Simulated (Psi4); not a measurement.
# revPBE/6-31G(d) (spherical functions) run of Si5H12 (SMILES [SiH3][Si]([SiH3])([SiH3])[SiH3])

What is the vertical singlet–triplet gap of Si5H12 at revPBE/6-31G* (spherical functions)? 

The results are computed with Psi4 1.11.

3 further runs of the same task are left out: 3 set aside as unsound or not needed.

### 1 Starting point

Si5H12: 17 atoms, total charge 0, spin state singlet. As SMILES, `[SiH3][Si]([SiH3])([SiH3])[SiH3]`. The coordinates come from a PBE0-D4/def2-TZVP relaxation.

Bond lengths: Si1–Si2 2.336 Å, Si2–Si3 2.336 Å, Si2–Si4 2.336 Å, Si2–Si5 2.336 Å, Si1–H6 1.488 Å, Si1–H7 1.488 Å, Si1–H8 1.488 Å, Si3–H9 1.488 Å, Si3–H10 1.488 Å, Si3–H11 1.488 Å, Si4–H12 1.488 Å, Si4–H13 1.488 Å, Si4–H14 1.488 Å, Si5–H15 1.488 Å, Si5–H16 1.488 Å, Si5–H17 1.488 Å. Some angles: Si1–Si2–Si3 109.4°, Si1–Si2–Si4 109.5°, Si1–Si2–Si5 109.5°, Si3–Si2–Si4 109.5°, Si3–Si2–Si5 109.4°, Si4–Si2–Si5 109.6°, Si2–Si1–H6 110.2°, Si2–Si1–H7 110.2°, Si2–Si1–H8 110.3°, Si2–Si3–H9 110.2°.

### 2 Energy and gradient at revPBE/6-31G(d) (spherical functions)

File job.dat:

```
memory 1.6 GB

molecule mol {
  0 1
  Si    -0.373100     1.166600    -1.986100
  Si    -0.001900    -0.001100     0.002500
  Si     2.215500     0.293800     0.674300
  Si    -0.416100    -2.274200    -0.339800
  Si    -1.431100     0.812800     1.661200
  H     -0.119200     2.618800    -1.784800
  H      0.535400     0.667300    -3.053500
  H     -1.780200     0.986300    -2.434900
  H      2.471100    -0.440400     1.942900
  H      2.498300     1.738000     0.893800
  H      3.142700    -0.220400    -0.369500
  H     -0.165900    -3.037900     0.912300
  H      0.474100    -2.804800    -1.407600
  H     -1.830700    -2.482700    -0.751100
  H     -2.850200     0.623200     1.256500
  H     -1.199600     0.090200     2.941100
  H     -1.188300     2.264000     1.882700
  symmetry c1
}

set globals {
  basis                6-31G*
  reference            rks
  puream               true
  e_convergence        1e-09
  d_convergence        1e-08
  scf_type             pk
  dft_radial_points    99
  dft_spherical_points 590
}

energy_value, wavefunction = gradient("revpbe", return_wfn=True)
```

The run is started by

```console
$ psi4 job.dat job.out -n 1
```

job.out:

```text
[...]
  Running in c1 symmetry.
[...]
  Nuclear repulsion =  497.685304239459981
[...]
  Multiplicity = 1
[...]
  Nalpha       = 41
  Nbeta        = 41
[...]
    Number of basis functions: 114
[...]
   @RKS iter   1: -1454.09750753068579   -5.02180e-01   3.63468e-03 DIIS/ADIIS
[...]
   @RKS iter   9: -1454.26552938999362   -2.35332e-10   6.94470e-09 DIIS
[...]
    Orbital Energies [Eh]
    ---------------------
    Doubly Occupied:
       1A    -65.414780     2A    -65.414775     3A    -65.414762
       4A    -65.414732     5A    -65.410256     6A     -5.056140
       7A     -5.056131     8A     -5.056114     9A     -5.056081
      10A     -5.050295    11A     -3.461314    12A     -3.461309
      13A     -3.461297    14A     -3.461272    15A     -3.460775
      16A     -3.460774    17A     -3.460769    18A     -3.460768
      19A     -3.460757    20A     -3.460756    21A     -3.460733
      22A     -3.460732    23A     -3.455199    24A     -3.455198
      25A     -3.455197    26A     -0.537706    27A     -0.485127
      28A     -0.485089    29A     -0.485081    30A     -0.398229
      31A     -0.325762    32A     -0.325738    33A     -0.325732
      34A     -0.315979    35A     -0.315956    36A     -0.308494
[...]
  @RKS Final Energy: -1454.26552938999362
   => Energetics <=
    Nuclear Repulsion Energy =            497.6853042394599811
    One-Electron Energy =               -3006.4805447940971135
    Two-Electron Energy =                1163.2615453568130306
    DFT Exchange-Correlation Energy =    -108.7318341921695719
    Empirical Dispersion Energy =           0.0000000000000000
    VV10 Nonlocal Energy =                  0.0000000000000000
    Total Energy =                      -1454.2655293899936169
[...]
 Multipole Moments:
 ------------------------------------------------------------------------------------
     Multipole            Electronic (a.u.)      Nuclear  (a.u.)        Total (a.u.)
 ------------------------------------------------------------------------------------
 L = 1.  Multiply by 2.5417464519 to convert [e a0] to [Debye]
 Dipole X            :         -0.0035373            0.0030865           -0.0004508
 Dipole Y            :         -0.0066431            0.0057247           -0.0009184
 Dipole Z            :          0.0012342           -0.0009828            0.0002514
 Magnitude           :                                                    0.0010535
[...]
  -Total Gradient:
     Atom            X                  Y                   Z
    ------   -----------------  -----------------  -----------------
       1       -0.000107686347     0.000317723772    -0.000512674406
       2        0.000001953782     0.000004505901    -0.000011302137
       3        0.000599115140     0.000040263958     0.000176820916
       4       -0.000111141384    -0.000619027493    -0.000050411026
       5       -0.000407670855     0.000223117188     0.000440461333
       6       -0.000771893647    -0.005432142787    -0.000097764357
       7       -0.003049674159     0.001392258091     0.004322002099
       8        0.005039187162     0.000275727219     0.002168103275
       9       -0.001571662284     0.002485043470    -0.004649730791
      10       -0.001685941270    -0.005139687498    -0.000978319989
      11       -0.003938743062     0.001718247224     0.003463958725
      12       -0.000740276917     0.003369692893    -0.004308669498
[...]
```

Wall time 50 s (1 thread of Intel Xeon 6975P-C (Granite Rapids), shared host); peak memory 0.72 GiB.

### 3 The triplet

File job.inp:

```
memory 1600 mb

molecule {
  0 3
  Si
  Si 1 R2
  Si 2 R3 1 A3
  Si 2 R4 3 A4 1 D4
  Si 2 R5 3 A5 1 D5
  H 1 R6 2 A6 3 D6
  H 1 R7 6 A7 2 D7
  H 1 R8 6 A8 7 D8
  H 3 R9 2 A9 4 D9
  H 3 R10 9 A10 2 D10
  H 3 R11 9 A11 10 D11
  H 4 R12 2 A12 3 D12
  H 4 R13 12 A13 2 D13
  H 4 R14 12 A14 13 D14
  H 5 R15 2 A15 3 D15
  H 5 R16 15 A16 2 D16
  H 5 R17 15 A17 16 D17

  R2 = 2.335775
  R3 = 2.335625
  A3 = 109.42876
  R4 = 2.335747
  A4 = 109.47417
  D4 = 119.99296
  R5 = 2.335879
  A5 = 109.42884
  D5 = -119.93294
  R6 = 1.487909
  A6 = 110.21977
  D6 = -60.25041
  R7 = 1.487957
  A7 = 108.68535
  D7 = -120.91383
  R8 = 1.487905
  A8 = 108.69026
  D8 = -118.12726
  R9 = 1.48786
  A9 = 110.24494
  D9 = -60.15717
  R10 = 1.487908
  A10 = 108.69502
  D10 = 120.89625
  R11 = 1.487824
  A11 = 108.69766
  D11 = 118.1465
  R12 = 1.487815
  A12 = 110.26631
  D12 = 59.23622
  R13 = 1.488015
  A13 = 108.67932
  D13 = 120.9494
  R14 = 1.487862
  A14 = 108.69894
  D14 = 118.13449
  R15 = 1.487809
  A15 = 110.24493
  D15 = -179.51956
  R16 = 1.487914
  A16 = 108.69293
  D16 = -120.96878
  R17 = 1.48795
  A17 = 108.68846
  D17 = -118.11915
  symmetry c1
  no_reorient
  no_com
}

set basis 6-31G*
set reference uks
set puream true
set e_convergence 1e-09
set d_convergence 1e-08
set scf_type pk
set dft_radial_points 99
set dft_spherical_points 590
set maxiter 100

E, wfn = gradient("revpbe", return_wfn=True)
oeprop(wfn, "DIPOLE", "QUADRUPOLE", "MULLIKEN_CHARGES", title="REVPBE")
```

The run is started by

```console
$ psi4 -n 1 job.inp job.out
```

job.out, cut to the lines that bear on the results:

```text
[...]
  Running in c1 symmetry.
[...]
  Nuclear repulsion =  497.685284051242490
[...]
  Multiplicity = 3
[...]
  Nalpha       = 42
  Nbeta        = 40
[...]
    Number of basis functions: 114
[...]
   @UKS iter   1: -1453.87647752606063   -2.81151e-01   3.65184e-03 DIIS/ADIIS
[...]
   @UKS iter  39: -1454.05265312434381   -1.14596e-10   7.20889e-09 DIIS
[...]
   @S^2 Observed:                2.004172674E+00
[...]
  @UKS Final Energy: -1454.05265312434381
   => Energetics <=
    Nuclear Repulsion Energy =            497.6852840512424905
    One-Electron Energy =               -3005.6273451200822819
    Two-Electron Energy =                1162.5911828657808655
    DFT Exchange-Correlation Energy =    -108.7017749212847235
    Empirical Dispersion Energy =           0.0000000000000000
    VV10 Nonlocal Energy =                  0.0000000000000000
    Total Energy =                      -1454.0526531243438058
[...]
  -Total Gradient:
     Atom            X                  Y                   Z
    ------   -----------------  -----------------  -----------------
       1        0.000045117263     0.001411630424     0.080095165516
       2       -0.000049922723    -0.001943586187    -0.085681539643
       3       -0.000033879939    -0.006102036970     0.009328245413
       4       -0.004879219769     0.002374260259     0.010560919936
       5        0.004789555980     0.002394982646     0.010590139947
       6       -0.007297994904     0.003694045838    -0.000696526640
       7        0.007334321872     0.003812900575    -0.000506381157
       8        0.000016352454    -0.006910997827    -0.003262501075
       9       -0.000004242098     0.001083440230    -0.006916559599
      10       -0.005558612716     0.004845987336     0.000724362298
      11        0.005592332890     0.004831016773     0.000714236780
      12        0.002229076842    -0.000407809690    -0.008391068533
[...]
```

It took 3.1 min on 1 thread of Intel Xeon 6975P-C (Granite Rapids), shared host; peak memory 0.73 GiB.

### 4 Results

At revPBE/6-31G* (spherical functions):

| quantity | value |
| --- | --- |
| singlet: total energy | -1454.26553 Eh |
| singlet: dipole moment | 0.00 D |
| singlet: HOMO energy | -6.87 eV |
| singlet: LUMO energy | -0.68 eV |
| singlet: HOMO–LUMO gap | 6.18 eV |
| singlet: largest force on an atom | 0.284 eV/Å |
| triplet: total energy | -1454.05265 Eh |
| triplet: dipole moment | 0.26 D |
| triplet: HOMO energy (highest over α and β) | -1.36 eV |
| triplet: ⟨S²⟩ | 2.004 |
| triplet: largest force on an atom | 4.407 eV/Å |
| vertical energy of the triplet above the singlet | 5.793 eV |

In words: At this shape the triplet lies 5.79 eV (559 kJ/mol) above the singlet. The largest force (singlet) is 0.28 eV/Å: the shape isn't a stationary point for this species at this level.
